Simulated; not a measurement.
# ZrSe3: a trial structure relaxed

Aim: relax ZrSe3 from this start, AlF3 type (R-3c, No. 167), and see where it ends.

Program: an electronic-structure code. Level of theory: DFT PBE, scalar-relativistic, plane waves, PAW. These are calculated values, not measurements.

### 1 The structure to begin with

Symmetry: R-3c, No. 167, trigonal system. Conventional cell: a = 6.499 Å, b = 6.499 Å, c = 16.405 Å, α = 90.00°, β = 90.00°, γ = 120.00°. Zr (site symmetry -3) has 6 Se at 2.37 Å as nearest neighbours. Around Se (site symmetry 2) lie 2 Zr at 2.37 Å.

Coordinates:

```cif
data_structure
_symmetry_space_group_name_H-M 'P 1'
_symmetry_Int_Tables_number 1
_cell_length_a 6.6317
_cell_length_b 6.6317
_cell_length_c 6.6317
_cell_angle_alpha 58.677
_cell_angle_beta 58.677
_cell_angle_gamma 58.677
_cell_volume 200.00
loop_
_atom_site_label
_atom_site_type_symbol
_atom_site_fract_x
_atom_site_fract_y
_atom_site_fract_z
_atom_site_occupancy
Zr1 Zr 0.50000 0.50000 0.50000 1
Zr2 Zr 0.00000 0.00000 0.00000 1
Se1 Se 0.17750 0.32250 0.75000 1
Se2 Se 0.75000 0.17750 0.32250 1
Se3 Se 0.32250 0.75000 0.17750 1
Se4 Se 0.82250 0.67750 0.25000 1
Se5 Se 0.25000 0.82250 0.67750 1
Se6 Se 0.67750 0.25000 0.82250 1
```

### 2 Probe: one point at the start

input.yaml

```yaml
crystal:
  lattice:
    - [3.2493485527, 1.8760122615, 5.4682761396]
    - [-3.2493485527, 1.8760122615, 5.4682761396]
    - [0.0, -3.7520245232, 5.4682761396]
  atoms:
    - { symbol: Zr, position: [0.5, 0.5, 0.5] }
    - { symbol: Zr, position: [0.0, 0.0, 0.0] }
    - { symbol: Se, position: [0.1775, 0.3225, 0.75] }
    - { symbol: Se, position: [0.75, 0.1775, 0.3225] }
    - { symbol: Se, position: [0.3225, 0.75, 0.1775] }
    - { symbol: Se, position: [0.8225, 0.6775, 0.25] }
    - { symbol: Se, position: [0.25, 0.8225, 0.6775] }
    - { symbol: Se, position: [0.6775, 0.25, 0.8225] }
basis:
  ecutwfc: 420
kpoints:
  mp_grid: { grid: [3, 3, 3] }
hamiltonian:
  xc: pbe
scf:
  occupations: { method: gaussian, width: 0.1 }
  lower_state_search: "off"
output:
  forces: true
  stress: true
  eigenvalues: true
```

Launch:

```sh
$ dft run input.yaml --threads 1 --pin off --max-ram 2560MiB --backend cpu --events-out ev --progress --plain --runs-dir out
```

Output, cut to the lines that bear on the results:

```text
[...]
SCF converged after 6 iterations
Free energy (F): -41181.223612 eV
[...]
E sigma→0 (E₀):  -41181.208296 eV
Entropy (-TS):   -0.030633 eV (-3.829 meV/atom)
Fermi energy:    8.490916 eV
[...]
--- Forces (eV/Å), atoms counted from 1 ---
  atom   1  Zr     0.00000000     0.00000000     0.00000000
  atom   2  Zr     0.00000000     0.00000000     0.00000000
  atom   3  Se    -1.31380559     0.00000000    -0.00000000
  atom   4  Se     0.65690280    -1.13778902    -0.00000000
  atom   5  Se     0.65690280     1.13778902     0.00000000
  atom   6  Se     1.31380559    -0.00000000     0.00000000
  atom   7  Se    -0.65690280     1.13778902     0.00000000
  atom   8  Se    -0.65690280    -1.13778902    -0.00000000
[...]
--- Stress (GPa, compression-positive) ---
       29.002285      -0.000000       0.000000
        0.000000      29.002285      -0.000000
        0.000000      -0.000000      29.380609
  P = ⅓ Tr σ = 29.1284 GPa (291.284 kbar)
--- Band table (eV; the first three rows and the last of 6) ---
[...]
```

It took 8.9 s on 1 thread of Intel Xeon Platinum 8259CL at 2.50GHz (Skylake/Cascade Lake), shared host; peak memory 0.51 GiB.

Read-out: pressure 29.1 GPa, largest force 1.31 eV/Å, gap on this mesh none (metal). Stress or forces are large, so a loose relaxation on a coarse mesh comes first.

(Part 1 of 3 ends here.)
